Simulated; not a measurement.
# PBE-QIDH/cc-pVDZ run of GeHCl3 (SMILES [Cl][GeH]([Cl])[Cl])

What is the vertical ionisation energy of GeHCl3 at PBE-QIDH/cc-pVDZ? 

The calculation is run with an electronic-structure code.

61 further runs of the same task are left out: 12 that didn't finish, 49 set aside as unsound or not needed. Runs told in other sessions of the task aren't counted.

## 1. Starting point

The species is GeHCl3 (5 atoms), meant as a singlet with charge 0. SMILES: `[Cl][GeH]([Cl])[Cl]`. The coordinates come from a PBE0-D4/def2-TZVP relaxation.

Bond lengths: Cl1–Ge2 2.126 Å, Ge2–Cl3 2.126 Å, Ge2–Cl4 2.126 Å, Ge2–H5 1.525 Å. Angles: Cl1–Ge2–Cl3 108.5°, Cl1–Ge2–Cl4 108.5°, Cl3–Ge2–Cl4 108.5°, Cl1–Ge2–H5 110.4°, Cl3–Ge2–H5 110.5°, Cl4–Ge2–H5 110.5°.

## 2. A single-point energy at PBE-QIDH/cc-pVDZ

File job.yaml:

```yaml
crystal:
  periodic: [false, false, false]
  atoms:
    - {symbol: Cl, position_ang: [-1.177700, -0.012800, 1.700700]}
    - {symbol: Ge, position_ang: [0.102400, 0.090600, 0.006200]}
    - {symbol: Cl, position_ang: [1.117900, -1.767600, -0.185300]}
    - {symbol: Cl, position_ang: [-1.095100, 0.385600, -1.725800]}
    - {symbol: H, position_ang: [1.102600, 1.230700, 0.163000]}
basis:
  gaussian: {orbitals: cc-pVDZ}
hamiltonian: {xc: {name: PBE-QIDH}}
correlation: {frozen_orbitals: {Cl: 5, Ge: 9, H: 0}}
accuracy: high
output: {orbitals: {seedname: orbitals}}
```

The run is started by

```sh
dft run job.yaml --threads 1 --pin off --max-ram 3480MiB --events-out events.jsonl --progress --plain --runs-dir runs
```

The program printed:

```text
Warning: RAYON_NUM_THREADS=1 ignored (pool sized by the plan → 1); use --threads N
Functional definition: PBE-QIDH
  name "PBE-QIDH"
  parameter a = 3^(-1/3)
  parameter c = 1/3
  exchange = (1 - a)*pbe_x + a*exact_x
  correlation = (1 - c)*pbe_c + c*(mp2_os + mp2_ss)
1925 factors; integrals over basis functions are off by at most 4.6e-9 eV
mean field evaluation 1: about -94060.9889 eV, gradient 2.0e1 eV
mean field evaluation 2: about -94061.0008 eV, gradient 2.0e1 eV
mean field evaluation 4: about -94062.1910 eV, gradient 1.0e0 eV
mean field evaluation 8: about -94062.1976 eV, gradient 1.2e-2 eV
mean field evaluation 16: about -94062.1976 eV, gradient 1.5e-6 eV
mean field -94062.19764035 eV, -3456.7220056355 hartree, gradient 3.2e-8 eV, S^2 0.000000; 0 other end points of the search recorded, 0 dependent functions left out
24 core orbitals not correlated: weight in the atoms' cores, before any rotation towards them, 1.000 or more for the frozen orbitals, at most 0.000 for the correlated occupied ones
reference -94062.19764124 eV, -3456.7220056681 hartree; 18, 18 occupied and 44, 44 virtual orbitals, 1925 factors
second order -15.72501505 eV of doubles, -0.00000000 eV of singles
Total energy: -94067.43931293 eV, -3456.9146335496 hartree
```

Wall time 24 s (1 thread of Arm Neoverse N1, shared host); peak memory 0.36 GiB.

## 3. The doublet cation

File run.yaml:

```yaml
basis:
  gaussian:
    orbitals: cc-pVDZ
crystal:
  periodic: [false, false, false]
  atoms:
    - {symbol: Cl, position_ang: [-1.177700, -0.012800, 1.700700]}
    - {symbol: Ge, position_ang: [0.102400, 0.090600, 0.006200]}
    - {symbol: Cl, position_ang: [1.117900, -1.767600, -0.185300]}
    - {symbol: Cl, position_ang: [-1.095100, 0.385600, -1.725800]}
    - {symbol: H, position_ang: [1.102600, 1.230700, 0.163000]}
hamiltonian:
  xc: {name: PBE-QIDH}
magnetization:
  spin_polarized: true
  initial_magnetization: 1
total_charge: 1
correlation:
  frozen_orbitals: {Cl: 5, Ge: 9, H: 0}
accuracy: high
output: {orbitals: {seedname: orbitals}}
```

The run is started by

```sh
dft run run.yaml --threads 1 --pin off --max-ram 3480MiB --events-out events.jsonl --progress --plain --runs-dir runs
```

The program printed:

```text
Warning: RAYON_NUM_THREADS=1 ignored (pool sized by the plan → 1); use --threads N
[... 6 set-up lines as earlier in the session ...]
1924 factors; integrals over basis functions are off by at most 4.6e-9 eV
mean field evaluation 1: about -94047.8001 eV, gradient 1.7e1 eV
mean field evaluation 2: about -94047.8124 eV, gradient 1.7e1 eV
mean field evaluation 4: about -94049.8878 eV, gradient 1.5e0 eV
mean field evaluation 8: about -94049.9170 eV, gradient 6.8e-2 eV
mean field evaluation 16: about -94049.9171 eV, gradient 4.4e-3 eV
mean field evaluation 32: about -94050.2084 eV, gradient 5.7e-2 eV
mean field evaluation 64: about -94050.2016 eV, gradient 8.5e-1 eV
mean field -94050.20870854 eV, -3456.2814205177 hartree, gradient 1.8e-8 eV, S^2 0.759108; 6 other end points of the search recorded, 0 dependent functions left out
24 core orbitals not correlated: weight in the atoms' cores, before any rotation towards them, 1.000 or more for the frozen orbitals, at most 0.000 for the correlated occupied ones
reference -94050.20870943 eV, -3456.2814205503 hartree; 18, 17 occupied and 44, 45 virtual orbitals, 1924 factors
second order -15.30796091 eV of doubles, -0.00000000 eV of singles
Total energy: -94055.31136306 eV, -3456.4689396127 hartree
```

Run time: 2.9 min. Hardware: 1 thread of Arm Neoverse N1, shared host; peak memory 0.61 GiB.

## 4. What came out

At PBE-QIDH/cc-pVDZ, 24 core orbitals frozen:

```
                                                                quantity           value
                                            singlet GeHCl3: total energy  -3456.91463 Eh
                       singlet GeHCl3: HOMO energy (SCF part's orbitals)       -11.63 eV
                       singlet GeHCl3: LUMO energy (SCF part's orbitals)         0.72 eV
                     singlet GeHCl3: HOMO–LUMO gap (SCF part's orbitals)        12.34 eV
                                            doublet cation: total energy  -3456.46894 Eh
doublet cation: HOMO energy (SCF part's orbitals) (highest over α and β)       -16.66 eV
 doublet cation: LUMO energy (SCF part's orbitals) (lowest over α and β)       -12.13 eV
                                                    doublet cation: ⟨S²⟩           0.759
                      vertical ionisation energy (to the doublet cation)       12.128 eV
```

The vertical ionisation energy comes to 12.13 eV (280 kcal/mol). The negative HOMO energy of the first species, 11.63 eV, lies 0.50 eV below that difference.
